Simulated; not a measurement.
# CH4AlNO (SMILES C1[NH][AlH][O]1), step by step

Wanted: a geometry optimisation (singlet CH4AlNO, wB97X-V/def2-SVP), then a structure relaxation (doublet CH4AlNO+, U-wB97X-V/def2-SVP), then a structure relaxation (doublet CH4AlNO−, U-wB97X-V/def2-SVP), then a geometry optimisation (doublet CH3AlNO, U-wB97X-V/def2-SVP), then a structure relaxation (doublet CH3AlNO, U-wB97X-V/def2-SVP), then a structure relaxation (doublet CH3AlNO, U-wB97X-V/def2-SVP) of CH4AlNO and its partners. 

The results are computed with an electronic-structure code.

## Step 1: Starting point

The species is CH4AlNO (8 atoms), meant as a singlet with charge 0. SMILES: `C1[NH][AlH][O]1`. Geometry: relaxed at PBE0-D4/def2-TZVP. The run starts from this shape.

Bond lengths: C1–N2 1.466 Å, N2–Al3 1.758 Å, C1–O4 1.423 Å, Al3–O4 1.732 Å, C1–H5 1.099 Å, C1–H6 1.099 Å, N2–H7 1.002 Å, Al3–H8 1.569 Å. Some angles: C1–N2–Al3 87.4°, N2–C1–O4 102.5°, N2–Al3–O4 80.4°, C1–O4–Al3 89.8°, C1–N2–H7 120.2°, Al3–N2–H7 152.4°, N2–C1–H5 112.7°, N2–C1–H6 112.7°, O4–C1–H5 109.9°, O4–C1–H6 109.9°.

## Step 2: A geometry optimisation at wB97X-V/def2-SVP (paw set gaussian, start density atoms) (run 1)

Contents of in.yaml:

```yaml
crystal:
  periodic: [false, false, false]
  atoms:
    - {symbol: C, position_ang: [-0.254000, 0.762000, -0.440000]}
    - {symbol: "N", position_ang: [0.576900, 0.253100, 0.654700]}
    - {symbol: Al, position_ang: [0.036100, -1.359500, 0.209100]}
    - {symbol: O, position_ang: [-0.820500, -0.429100, -0.975000]}
    - {symbol: H, position_ang: [0.332400, 1.276900, -1.213500]}
    - {symbol: H, position_ang: [-1.052500, 1.431000, -0.090700]}
    - {symbol: H, position_ang: [1.107700, 0.887000, 1.221500]}
    - {symbol: H, position_ang: [0.166000, -2.878600, 0.578000]}
basis:
  gaussian: {orbitals: def2-SVP}
hamiltonian: {xc: {name: wB97X-V}}
relax: {}
```

Launch:

```
$ dft run in.yaml --threads 1 --pin off --max-ram 3480MiB --events-out events.jsonl --progress --plain --runs-dir runs
```

The program printed:

```text
Warning: RAYON_NUM_THREADS=1 ignored (pool sized by the plan → 1); use --threads N
The last accepted step is kept in runs//last_step.txt (removed where the run ends without a failure and the disk answers)
[... 67 lines left out ...]
Total energy: -11228.69758519 eV, -412.6470251713 hartree
[... 8 lines left out ...]
Dipole moment:     0.268236     0.006656     0.329605 e Å
```

It took 59 s on 1 thread of Intel Xeon Platinum 8375C at 2.90GHz (Ice Lake), shared host; peak memory 0.23 GiB.

Step by step:

```csv
step,energy from the first frame kept (eV),largest force (eV/Å)
1,0.0000,0.5937
2,-0.0095,0.3294
3,-0.0116,0.0394
4,-0.0117,0.0205
5,-0.0117,0.0151
6,-0.0117,0.0018
```

After the run. Bond lengths: C1–N2 1.471 Å, N2–Al3 1.770 Å, C1–O4 1.423 Å, Al3–O4 1.748 Å, C1–H5 1.110 Å, C1–H6 1.110 Å, N2–H7 1.010 Å, Al3–H8 1.568 Å. Some angles: C1–N2–Al3 87.7°, N2–C1–O4 102.5°, N2–Al3–O4 79.8°, C1–O4–Al3 90.1°, C1–N2–H7 120.1°, Al3–N2–H7 152.3°, N2–C1–H5 112.7°, N2–C1–H6 112.7°, O4–C1–H5 110.3°, O4–C1–H6 110.3°.

## Step 3: The doublet cation: a geometry optimisation at U-wB97X-V/def2-SVP (paw set gaussian, start density atoms) (run 2)

Contents of job.yaml:

```yaml
crystal:
  periodic: [false, false, false]
  atoms:
    - {symbol: C, position_ang: [-0.254000, 0.762000, -0.440000]}
    - {symbol: "N", position_ang: [0.576900, 0.253100, 0.654700]}
    - {symbol: Al, position_ang: [0.036100, -1.359500, 0.209100]}
    - {symbol: O, position_ang: [-0.820500, -0.429100, -0.975000]}
    - {symbol: H, position_ang: [0.332400, 1.276900, -1.213500]}
    - {symbol: H, position_ang: [-1.052500, 1.431000, -0.090700]}
    - {symbol: H, position_ang: [1.107700, 0.887000, 1.221500]}
    - {symbol: H, position_ang: [0.166000, -2.878600, 0.578000]}
basis:
  gaussian: {orbitals: def2-SVP}
total_charge: 1
magnetization: {spin_polarized: true, initial_magnetization: 1}
hamiltonian: {xc: {name: wB97X-V}}
relax: {}
```

Launch:

```
$ dft run job.yaml --threads 1 --pin off --max-ram 3480MiB --events-out events.jsonl --progress --plain --runs-dir runs
```

The program printed (excerpt; [...] marks lines left out):

```text
Warning: RAYON_NUM_THREADS=1 ignored (pool sized by the plan → 1); use --threads N
[... 1 set-up line as earlier in the session ...]
[... 75 lines left out ...]
Total energy: -11220.12459087 eV, -412.3319734410 hartree
[... 8 lines left out ...]
Dipole moment:     0.470308     0.134852     0.561434 e Å
```

Run time: 2 min. Hardware: 1 thread of Intel Xeon Platinum 8375C at 2.90GHz (Ice Lake), shared host; peak memory 0.33 GiB.

Step by step:

```csv
step,energy from the first frame kept (eV),largest force (eV/Å)
1,0.0000,4.9750
2,-0.3632,2.6756
3,-0.5425,0.5956
4,-0.5586,0.2349
5,-0.5550,0.5650
6,-0.5597,0.0291
7,-0.5597,0.0113
```

After the run. Bond lengths: C1–N2 1.434 Å, N2–Al3 1.995 Å, C1–O4 1.399 Å, Al3–O4 1.727 Å, C1–H5 1.116 Å, C1–H6 1.116 Å, N2–H7 1.029 Å, Al3–H8 1.545 Å. Some angles: C1–N2–Al3 85.7°, N2–C1–O4 103.4°, N2–Al3–O4 73.0°, C1–O4–Al3 97.9°, C1–N2–H7 121.3°, Al3–N2–H7 153.0°, N2–C1–H5 110.1°, N2–C1–H6 110.1°, O4–C1–H5 113.5°, O4–C1–H6 113.5°.

## Step 4: The doublet anion: a structure relaxation at U-wB97X-V/def2-SVP (paw set gaussian, start density atoms) (run 3)

Contents of molecule.yaml:

```yaml
crystal:
  periodic: [false, false, false]
  atoms:
    - {symbol: C, position_ang: [-0.254000, 0.762000, -0.440000]}
    - {symbol: N, position_ang: [0.576900, 0.253100, 0.654700]}
    - {symbol: Al, position_ang: [0.036100, -1.359500, 0.209100]}
    - {symbol: O, position_ang: [-0.820500, -0.429100, -0.975000]}
    - {symbol: H, position_ang: [0.332400, 1.276900, -1.213500]}
    - {symbol: H, position_ang: [-1.052500, 1.431000, -0.090700]}
    - {symbol: H, position_ang: [1.107700, 0.887000, 1.221500]}
    - {symbol: H, position_ang: [0.166000, -2.878600, 0.578000]}
basis:
  gaussian:
    orbitals: def2-SVP
relax: {}
total_charge: -1
hamiltonian:
  xc: {name: wB97X-V}
magnetization:
  spin_polarized: true
  initial_magnetization: 1
```

Launch:

```
$ dft run molecule.yaml --threads 1 --pin off --max-ram 3480MiB --events-out events.jsonl --progress --plain --runs-dir runs
```

The program printed (excerpt; [...] marks lines left out):

```text
Warning: RAYON_NUM_THREADS=1 ignored (pool sized by the plan → 1); use --threads N
[... 1 set-up line as earlier in the session ...]
[... 140 lines left out ...]
Total energy: -11228.48574438 eV, -412.6392401648 hartree
[... 8 lines left out ...]
Dipole moment:     0.098056     0.724873    -0.052413 e Å
```

Wall time 3.6 min (1 thread of Intel Xeon Platinum 8375C at 2.90GHz (Ice Lake), shared host); peak memory 0.34 GiB.

The path in brief:

```csv
step,energy from the first frame kept (eV),largest force (eV/Å)
1,0.0000,2.9334
2,-0.1463,1.8369
3,-0.2432,1.4199
4,-0.6097,3.4126
5,-0.8925,2.4840
6,-1.3700,1.0462
7,-1.4960,1.3426
8,-1.5484,0.4208
9,-1.5604,0.2206
10,-1.5678,0.3295
11,-1.5762,0.4792
12,-1.5732,0.3498
13,-1.5794,0.0986
14,-1.5797,0.0337
15,-1.5797,0.0195
16,-1.5797,0.0051
```

After the run. Bond lengths: C1–N2 1.463 Å, N2–Al3 1.898 Å, C1–O4 1.401 Å, Al3–O4 1.829 Å, C1–H5 1.124 Å, C1–H6 1.124 Å, N2–H7 1.018 Å, Al3–H8 1.653 Å. Some angles: C1–N2–Al3 86.8°, N2–C1–O4 105.8°, N2–Al3–O4 75.6°, C1–O4–Al3 91.4°, C1–N2–H7 112.5°, Al3–N2–H7 124.0°, N2–C1–H5 112.1°, N2–C1–H6 112.1°, O4–C1–H5 111.9°, O4–C1–H6 109.7°.

## Step 5: CH3AlNO: a structure relaxation at U-wB97X-V/def2-SVP (paw set gaussian, start density atoms) (run 4)

Contents of in.yaml:

```yaml
crystal:
  periodic: [false, false, false]
  atoms:
    - {symbol: C, position_ang: [-0.254000, 0.762000, -0.440000]}
    - {symbol: N, position_ang: [0.576900, 0.253100, 0.654700]}
    - {symbol: Al, position_ang: [0.036100, -1.359500, 0.209100]}
    - {symbol: O, position_ang: [-0.820500, -0.429100, -0.975000]}
    - {symbol: H, position_ang: [0.332400, 1.276900, -1.213500]}
    - {symbol: H, position_ang: [1.107700, 0.887000, 1.221500]}
    - {symbol: H, position_ang: [0.166000, -2.878600, 0.578000]}
basis:
  gaussian:
    orbitals: def2-SVP
magnetization:
  spin_polarized: true
  initial_magnetization: 1
relax: {}
total_charge: 0
hamiltonian:
  xc: {name: wB97X-V}
```

Launch:

```
$ dft run in.yaml --threads 1 --pin off --max-ram 3480MiB --events-out events.jsonl --progress --plain --runs-dir runs
```

The program printed (excerpt; [...] marks lines left out):

```text
Warning: RAYON_NUM_THREADS=1 ignored (pool sized by the plan → 1); use --threads N
[... 1 set-up line as earlier in the session ...]
[... 140 lines left out ...]
Total energy: -11211.81872951 eV, -412.0267386660 hartree
[... 7 lines left out ...]
Dipole moment:     0.207031     0.680783     0.183629 e Å
```

It took 3.4 min on 1 thread of Intel Xeon Platinum 8375C at 2.90GHz (Ice Lake), shared host; peak memory 0.32 GiB.

Steps, from the record of the run:

```csv
step,energy from the first frame kept (eV),largest force (eV/Å)
1,0.0000,2.6995
2,-0.1646,0.9207
3,-0.2114,1.1363
4,-0.2416,0.5843
5,-0.2577,0.2209
6,-0.2884,0.7648
7,-0.6421,2.2710
8,-0.9186,2.0414
9,-1.0717,1.1802
10,-1.1137,0.2738
11,-1.0397,1.2271
12,-1.1211,0.2159
13,-1.1158,0.1909
14,-1.1232,0.0395
15,-1.1233,0.0148
16,-1.1233,0.0059
```

After the run. Bond lengths: C1–N2 1.309 Å, N2–Al3 1.983 Å, C1–O4 1.278 Å, Al3–O4 1.945 Å, C1–H5 1.106 Å, N2–H6 1.014 Å, Al3–H7 1.598 Å. Angles: C1–N2–Al3 87.5°, N2–C1–O4 115.0°, N2–Al3–O4 67.5°, C1–O4–Al3 90.0°, C1–N2–H6 120.6°, Al3–N2–H6 151.9°, N2–C1–H5 124.8°, O4–C1–H5 120.2°, N2–Al3–H7 112.2°, O4–Al3–H7 110.4°.

## Step 6: CH3AlNO: a geometry optimisation at U-wB97X-V/def2-SVP (paw set gaussian, start density atoms) (run 5)

Changes to in.yaml since step 5:

```diff
@@ -8,4 +8,4 @@
     - {symbol: H, position_ang: [0.332400, 1.276900, -1.213500]}
+    - {symbol: H, position_ang: [-1.052500, 1.431000, -0.090700]}
     - {symbol: H, position_ang: [1.107700, 0.887000, 1.221500]}
-    - {symbol: H, position_ang: [0.166000, -2.878600, 0.578000]}
 basis:
@@ -16,5 +16,4 @@
   initial_magnetization: 1
-relax: {}
-total_charge: 0
 hamiltonian:
   xc: {name: wB97X-V}
+relax: {}
```

Launch:

```
$ dft run in.yaml --threads 1 --pin off --max-ram 3480MiB --events-out events.jsonl --progress --plain --runs-dir runs
```

The program printed (excerpt; [...] marks lines left out):

```text
Warning: RAYON_NUM_THREADS=1 ignored (pool sized by the plan → 1); use --threads N
[... 1 set-up line as earlier in the session ...]
[... 60 lines left out ...]
Total energy: -11211.22637184 eV, -412.0049699228 hartree
[... 7 lines left out ...]
Dipole moment:     0.273416    -0.063040     0.345740 e Å
```

Run time: 73 s. Hardware: 1 thread of Intel Xeon Platinum 8375C at 2.90GHz (Ice Lake), shared host; peak memory 0.31 GiB.

Step by step:

```csv
step,energy from the first frame kept (eV),largest force (eV/Å)
1,0.0000,1.0959
2,-0.0187,0.6276
3,-0.0258,0.0591
4,-0.0259,0.0290
5,-0.0259,0.0034
```

After the run. Bond lengths: C1–N2 1.470 Å, N2–Al3 1.783 Å, C1–O4 1.419 Å, Al3–O4 1.764 Å, C1–H5 1.110 Å, C1–H6 1.110 Å, N2–H7 1.011 Å. Some angles: C1–N2–Al3 87.7°, N2–C1–O4 103.0°, N2–Al3–O4 79.2°, C1–O4–Al3 90.1°, C1–N2–H7 120.5°, Al3–N2–H7 151.8°, N2–C1–H5 112.4°, N2–C1–H6 112.4°, O4–C1–H5 110.2°, O4–C1–H6 110.2°.

## Step 7: CH3AlNO: a geometry optimisation at U-wB97X-V/def2-SVP (paw set gaussian, start density atoms) (run 6)

Contents of molecule.yaml:

```yaml
crystal:
  periodic: [false, false, false]
  atoms:
    - symbol: C
      position_ang: [-0.254000, 0.762000, -0.440000]
    - symbol: "N"
      position_ang: [0.576900, 0.253100, 0.654700]
    - symbol: Al
      position_ang: [0.036100, -1.359500, 0.209100]
    - symbol: O
      position_ang: [-0.820500, -0.429100, -0.975000]
    - symbol: H
      position_ang: [0.332400, 1.276900, -1.213500]
    - symbol: H
      position_ang: [-1.052500, 1.431000, -0.090700]
    - symbol: H
      position_ang: [0.166000, -2.878600, 0.578000]
basis:
  gaussian: {orbitals: def2-SVP}
magnetization: {spin_polarized: true, initial_magnetization: 1}
hamiltonian: {xc: {name: wB97X-V}}
relax: {}
```

Launch:

```
$ dft run molecule.yaml --threads 1 --pin off --max-ram 3480MiB --events-out events.jsonl --progress --plain --runs-dir runs
```

The program printed (excerpt; [...] marks lines left out):

```text
Warning: RAYON_NUM_THREADS=1 ignored (pool sized by the plan → 1); use --threads N
[... 1 set-up line as earlier in the session ...]
[... 69 lines left out ...]
Total energy: -11210.14186691 eV, -411.9651151019 hartree
[... 7 lines left out ...]
Dipole moment:     0.015084    -0.275372     0.056372 e Å
```

Wall time 1.8 min (1 thread of Intel Xeon Platinum 8375C at 2.90GHz (Ice Lake), shared host); peak memory 0.32 GiB.

Steps, from the record of the run:

```csv
step,energy from the first frame kept (eV),largest force (eV/Å)
1,0.0000,3.5002
2,-0.1888,1.3635
3,-0.2305,0.3343
4,-0.2345,0.1201
5,-0.2347,0.0369
6,-0.2348,0.0067
```

After the run. Bond lengths: C1–N2 1.438 Å, N2–Al3 1.876 Å, C1–O4 1.448 Å, Al3–O4 1.735 Å, C1–H5 1.112 Å, C1–H6 1.112 Å, Al3–H7 1.568 Å. Some angles: C1–N2–Al3 83.0°, N2–C1–O4 108.4°, N2–Al3–O4 80.7°, C1–O4–Al3 87.9°, N2–C1–H5 110.1°, N2–C1–H6 110.1°, O4–C1–H5 110.5°, O4–C1–H6 110.5°, N2–Al3–H7 142.7°, O4–Al3–H7 136.6°.

## Step 8: Outcome

| quantity | value |
| --- | --- |
| run 1, wB97X-V/def2-SVP: total energy at the end | -412.64703 Eh |
| run 1, wB97X-V/def2-SVP: dipole moment | 2.04 D |
| doublet cation: total energy at the end | -412.33197 Eh |
| doublet cation: ⟨S²⟩ | 0.754 |
| doublet anion: total energy at the end | -412.63924 Eh |
| doublet anion: ⟨S²⟩ | 0.752 |
| CH3AlNO, run 4: total energy at the end | -412.02674 Eh |
| CH3AlNO, run 4: dipole moment | 3.53 D |
| CH3AlNO, run 4: ⟨S²⟩ | 0.751 |
| CH3AlNO, run 5: total energy at the end | -412.00497 Eh |
| CH3AlNO, run 5: dipole moment | 2.14 D |
| CH3AlNO, run 5: ⟨S²⟩ | 0.752 |
| CH3AlNO, run 6: total energy at the end | -411.96512 Eh |
| CH3AlNO, run 6: dipole moment | 1.35 D |
| CH3AlNO, run 6: ⟨S²⟩ | 0.753 |
| adiabatic electron affinity (to the doublet anion, no zero-point term) | -0.212 eV |
| adiabatic ionisation energy (to the doublet cation, no zero-point term) | 8.573 eV |

In words: The adiabatic electron affinity (to the doublet anion, no zero-point term) is −0.21 eV (−4.9 kcal/mol). A negative value puts this state of the anion above the relaxed parent: the electron is not bound at this level, and such a value depends on the basis. The adiabatic ionisation energy (to the doublet cation, no zero-point term) is 8.57 eV (198 kcal/mol). The optimisation (run 1, wB97X-V/def2-SVP) took 5 steps and changed the energy by -0.012 eV. The optimisation (doublet cation) took 6 steps and changed the energy by -0.560 eV. The optimisation (doublet anion) took 15 steps and changed the energy by -1.580 eV.
